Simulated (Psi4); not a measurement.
**M06-2X/pcseg-0 (sweep point 1) run of [SiF5]− (SMILES F[Si-](F)(F)(F)F)**

Aim: the vertical ionisation energy of [SiF5]− at M06-2X/pcseg-0 (sweep point 1), from 2 runs. 

The calculation is run with Psi4 1.11.

## Step 1: The molecule

[SiF5]−: 6 atoms, total charge -1, spin state singlet. As SMILES, `F[Si-](F)(F)(F)F`. The shape is that of a PBE0-D4/def2-TZVPD optimisation.

Bond lengths: F1–Si2 1.669 Å, Si2–F3 1.628 Å, Si2–F4 1.628 Å, Si2–F5 1.669 Å, Si2–F6 1.627 Å. Angles: F1–Si2–F3 90.0°, F1–Si2–F4 90.0°, F1–Si2–F5 180.0°, F1–Si2–F6 90.0°, F3–Si2–F4 120.0°, F3–Si2–F5 90.0°, F3–Si2–F6 120.0°, F4–Si2–F5 90.0°, F4–Si2–F6 120.0°, F5–Si2–F6 90.0°.

## Step 2: A single-point energy at M06-2X/pcseg-0 (sweep point 1)

File calc.in:

```
memory 1600 mb

molecule {
  -1 1
  F     -0.716900    -1.106000     1.023500
  Si     0.000000     0.000000     0.000000
  F     -1.466700     0.583500    -0.396400
  F      0.651500    -1.218400    -0.860200
  F      0.716500     1.105800    -1.024000
  F      0.815500     0.635100     1.257000
  symmetry c1
}

set {
  basis pcseg-0
  puream true
  scf_type pk
  dft_radial_points 99
  dft_spherical_points 590
}

result, w = energy("m06-2x", return_wfn=True)
print_variables()
```

Launch:

```bash
$ psi4 calc.in calc.out -n 1
```

calc.out:

```text
Psi4 1.11 release

   => Loading Basis Set <=

    Name: PCSEG-0
    Role: ORBITAL
    Keyword: BASIS

         ---------------------------------------------------------
                                   SCF
                              RKS Reference
                        1 Threads,   1525 MiB Core
         ---------------------------------------------------------

  ==> Geometry <==

    Molecular point group: c1
    Full point group: C1

    Geometry (in Angstrom), charge = -1, multiplicity = 1:

       Center              X                  Y                   Z               Mass
    ------------   -----------------  -----------------  -----------------  -----------------
         F           -0.716884550243    -1.106000000000     1.023515449757    18.998403162730
         SI           0.000015449757     0.000000000000     0.000015449757    27.976926534650
         F           -1.466684550243     0.583500000000    -0.396384550243    18.998403162730
         F            0.651515449757    -1.218400000000    -0.860184550243    18.998403162730
         F            0.716515449757     1.105800000000    -1.023984550243    18.998403162730
         F            0.815515449757     0.635100000000     1.257015449757    18.998403162730

  Running in c1 symmetry.

  Rotational constants: A =      0.11167  B =      0.09300  C =      0.09297 [cm^-1]
  Rotational constants: A =   3347.67523  B =   2788.00933  C =   2787.25708 [MHz]
  Nuclear repulsion =  371.609766715428236

  Charge       = -1
  Multiplicity = 1
  Electrons    = 60
  Nalpha       = 30
  Nbeta        = 30

  ==> Algorithm <==

  SCF Algorithm Type is PK.
  DIIS enabled.
  MOM disabled.
  Fractional occupation disabled.
  Guess Type is SAD.
  Energy threshold   = 1.00e-06
  Density threshold  = 1.00e-06
  Integral threshold = 1.00e-12

  ==> Primary Basis <==

  Basis Set: PCSEG-0
    Blend: PCSEG-0
    Number of shells: 32
    Number of basis functions: 58
    Number of Cartesian functions: 58
    Spherical Harmonics?: true
    Max angular momentum: 1

  ==> DFT Potential <==

   => LibXC <=

    Version 7.1.2

   => Composite Functional: M06-2X <=

    Deriv               =              1
    GGA                 =           TRUE
    Meta                =           TRUE

    Exchange Hybrid     =           TRUE
    MP2 Hybrid          =          FALSE

   => Exchange Functionals <=

    1.0000   XC_HYB_MGGA_X_M06_2X

   => Exact (HF) Exchange <=

    0.5400               HF

   => Correlation Functionals <=

    1.0000   XC_MGGA_C_M06_2X

   => LibXC Density Thresholds  <==

    XC_MGGA_C_M06_2X:  1.00E-12
    XC_HYB_MGGA_X_M06_2X:  1.00E-15

   => Molecular Quadrature <=

    Radial Scheme          =       TREUTLER
    Pruning Scheme         =           NONE
    Nuclear Scheme         =       TREUTLER

    Blocking Scheme        =         OCTREE
    BS radius alpha        =              1
    Pruning alpha          =              1
    Radial Points          =             99
    Spherical Points       =            590
    Total Points           =         335962
    Total Blocks           =           2485
    Max Points             =            256
    Max Functions          =             54
    Weights Tolerance      =       1.00E-15

  ==> Integral Setup <==

  Using in-core PK algorithm.
   Calculation information:
      Number of atoms:                   6
      Number of AO shells:              32
      Number of primitives:             60
      Number of atomic orbitals:        58
      Number of basis functions:        58

      Integral cutoff                 1.00e-12
      Number of threads:                 1

  Performing in-core PK
  Using 2929232 doubles for integral storage.
  We computed 109984 shell quartets total.
  Whereas there are 139656 unique shell quartets.

  ==> DiskJK: Disk-Based J/K Matrices <==

    J tasked:                  Yes
    K tasked:                  Yes
    wK tasked:                  No
    Memory [MiB]:              176
    Schwarz Cutoff:          1E-12

  Cached 100.0% of DFT collocation blocks in 0.945 [GiB].

  Minimum eigenvalue in the overlap matrix is 4.9898640972E-02.
  Reciprocal condition number of the overlap matrix is 1.5349078309E-02.
    Using symmetric orthogonalization.

  ==> Pre-Iterations <==

  SCF Guess: Superposition of Atomic Densities via on-the-fly atomic UHF (no occupation information).

   -------------------------
    Irrep   Nso     Nmo
   -------------------------
     A         58      58
   -------------------------
    Total      58      58
   -------------------------

  ==> Iterations <==

                        Total Energy        Delta E     RMS |[F,P]|

   @RKS iter SAD:  -786.07287488240104   -7.86073e+02   0.00000e+00
   @RKS iter   1:  -786.96025597597622   -8.87381e-01   1.13667e-02 ADIIS/DIIS
   @RKS iter   2:  -786.98931061848577   -2.90546e-02   1.05746e-02 ADIIS/DIIS
   @RKS iter   3:  -787.08725748622373   -9.79469e-02   1.78447e-04 ADIIS/DIIS
   @RKS iter   4:  -787.08730185965214   -4.43734e-05   5.70341e-05 DIIS
   @RKS iter   5:  -787.08730392754887   -2.06790e-06   3.80512e-05 DIIS
   @RKS iter   6:  -787.08730522388782   -1.29634e-06   1.61726e-06 DIIS
   @RKS iter   7:  -787.08730522986161   -5.97379e-09   2.49173e-07 DIIS
  Energy and wave function converged.

  ==> Post-Iterations <==

   Electrons on quadrature grid:
      Ntotal   =   59.9999954469 ; deviation = -4.553e-06

    Orbital Energies [Eh]
    ---------------------

    Doubly Occupied:

       1A    -66.955141     2A    -25.028437     3A    -25.028256
       4A    -25.028238     5A    -24.979110     6A    -24.978831
       7A     -5.423529     8A     -3.825241     9A     -3.825238
      10A     -3.822779    11A     -1.159021    12A     -1.122240
      13A     -1.122229    14A     -1.080034    15A     -1.059360
      16A     -0.468890    17A     -0.395248    18A     -0.395233
      19A     -0.384689    20A     -0.338427    21A     -0.338410
      22A     -0.328065    23A     -0.328047    24A     -0.303446
      25A     -0.283771    26A     -0.279536    27A     -0.264836
      28A     -0.264814    29A     -0.246676    30A     -0.246620

    Virtual:

      31A      0.313498    32A      0.408267    33A      0.408379
      34A      0.510345    35A      0.510944    36A      0.860134
      37A      0.860149    38A      0.866419    39A      1.630467
      40A      1.632439    41A      1.632559    42A      1.873713
      43A      1.904287    44A      1.904358    45A      1.926491
      46A      2.063582    47A      2.067107    48A      2.067194
      49A      2.226039    50A      2.244545    51A      2.244788
      52A      2.289518    53A      2.289681    54A      2.379783
      55A      2.433689    56A      2.433955    57A      2.572603
      58A      2.610805

    Final Occupation by Irrep:
              A
    DOCC [    30 ]
    NA   [    30 ]
    NB   [    30 ]

  @RKS Final Energy:  -787.08730522986161

   => Energetics <=

    Nuclear Repulsion Energy =            371.6097667154282362
    One-Electron Energy =               -1849.9242555777636881
    Two-Electron Energy =                 726.3874370774573208
    DFT Exchange-Correlation Energy =     -35.1602534449833968
    Empirical Dispersion Energy =           0.0000000000000000
    VV10 Nonlocal Energy =                  0.0000000000000000
    Total Energy =                       -787.0873052298616130

Computation Completed

Properties will be evaluated at   0.000000,   0.000000,   0.000000 [a0]

Properties computed using the SCF density matrix

 Multipole Moments:

 ------------------------------------------------------------------------------------
     Multipole            Electronic (a.u.)      Nuclear  (a.u.)        Total (a.u.)
 ------------------------------------------------------------------------------------

 L = 1.  Multiply by 2.5417464519 to convert [e a0] to [Debye]
 Dipole X            :          0.0000196            0.0000218            0.0000414
 Dipole Y            :         -0.0000583           -0.0000000           -0.0000583
 Dipole Z            :         -0.0000227            0.0000218           -0.0000009
 Magnitude           :                                                    0.0000715

 ------------------------------------------------------------------------------------

	total time  =          6 seconds =       0.10 minutes

  Variable Map:
  ----------------------------------------------------------------------------
  "CURRENT ENERGY"              =>    -787.087305229862
  "CURRENT REFERENCE ENERGY"    =>    -787.087305229862
  "DD SOLVATION ENERGY"         =>       0.000000000000
  "DFT FUNCTIONAL TOTAL ENERGY" =>    -787.087305229862
  "DFT TOTAL ENERGY"            =>    -787.087305229862
  "DFT VV10 ENERGY"             =>       0.000000000000
  "DFT XC ENERGY"               =>     -35.160253444983
  "GRID ELECTRONS ALPHA"        =>      29.999997723449
  "GRID ELECTRONS BETA"         =>      29.999997723449
  "GRID ELECTRONS TOTAL"        =>      59.999995446898
  "NUCLEAR REPULSION ENERGY"    =>     371.609766715428
  "ONE-ELECTRON ENERGY"         =>   -1849.924255577764
  "PCM POLARIZATION ENERGY"     =>       0.000000000000
  "PE ENERGY"                   =>       0.000000000000
  "SCF ITERATION ENERGY"        =>    -787.087305229862
  "SCF ITERATIONS"              =>       7.000000000000
  "SCF TOTAL ENERGY"            =>    -787.087305229862
  "TWO-ELECTRON ENERGY"         =>     726.387437077457
  "XC GRID RADIAL POINTS"       =>      99.000000000000
  "XC GRID SPHERICAL POINTS"    =>     590.000000000000
  "XC GRID TOTAL POINTS"        =>  335962.000000000000

  Array Variable Map:
  ----------------------------------------------------------------------------
  "CURRENT DIPOLE"              =>       0.000041441512 ... -0.000000865549 1 by 3
  "SCF DIPOLE"                  =>       0.000041441512 ... -0.000000865549 1 by 3
  "SCF TOTAL ENERGIES"          =>    -786.072874882401 ... -787.087305229862 1 by 8

    Psi4 run time: 0:00:05.65
```

Run time: 6.6 s. Hardware: 1 thread of Intel Xeon 6975P-C (Granite Rapids), shared host; peak memory 1.2 GiB.

(Part 1 of 2 ends here.)
